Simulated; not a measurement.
# FGaH₂, SMILES [F][GaH2]: a relaxed scan of one distance

Program: an electronic-structure code through its Python package.

`relaxed_scan_fgah2.py`:
```python
"""One bond of FGaH2 held at set lengths while the rest relaxes."""

import warnings

import dft as az
import numpy as np

params = {
    "basis_set": "def2-SVP",
    "xc": "B3LYP",
}

GEOMETRY = """
F    -0.48410   -0.55700    1.32410
Ga   -0.07590    0.41170   -0.20220
H    -0.93250   -0.53310   -1.22920
H     1.54800    0.61800    0.08710
"""

warnings.simplefilter("ignore", az.DeckWarning)

molecule = az.Crystal.molecule()
for line in GEOMETRY.strip().splitlines():
    symbol, *xyz = line.split()
    molecule = molecule.atom(symbol, [float(v) for v in xyz])

calc = (
    molecule.calculation()
    .basis(gaussian=params["basis_set"])
    .functional(params["xc"])
)
symbols = [site.symbol for site in molecule.cartesian_sites]
pairs = [(0, 1), (1, 2), (1, 3)]
print("held (A)   E (eV)        ", "  ".join(f"{symbols[i]}{i}-{symbols[j]}{j}" for i, j in pairs))
for length in [1.53, 1.66, 1.8, 1.99, 2.24]:
    rep = calc.relax(constraints=[az.DistanceConstraint((1, 3), at=length)], force_tolerance=0.02, max_steps=60).run().report
    xyz = np.array(rep["positions_ang"])
    print(f"{length:6.2f} {rep['free_energy_ev']:14.5f}  ", "  ".join(f"{np.linalg.norm(xyz[i] - xyz[j]):.3f}" for i, j in pairs))
```

```console
$ python relaxed_scan_fgah2.py
held (A)   E (eV)         F0-Ga1  Ga1-H2  Ga1-H3
  1.53   -55120.58907   1.765  1.562  1.530
  1.66   -55120.53595   1.762  1.563  1.660
  1.80   -55120.29637   1.760  1.562  1.800
  1.99   -55119.82240   1.757  1.563  1.990
  2.24   -55119.11931   1.754  1.565  2.240
```

Total energies depend on the basis set; only differences at equal settings carry meaning. The energies are electronic: no zero-point or thermal terms, and the basis set is short of its limit. b3lyp holds the VWN-RPA fit, as in Gaussian; the form of ORCA and Turbomole is b3lyp5. The script silences the warnings on its input, which a real study should read. It ran for 36 s on 1 thread of Arm Neoverse V2, on a shared host, peak memory 0.18 GiB.
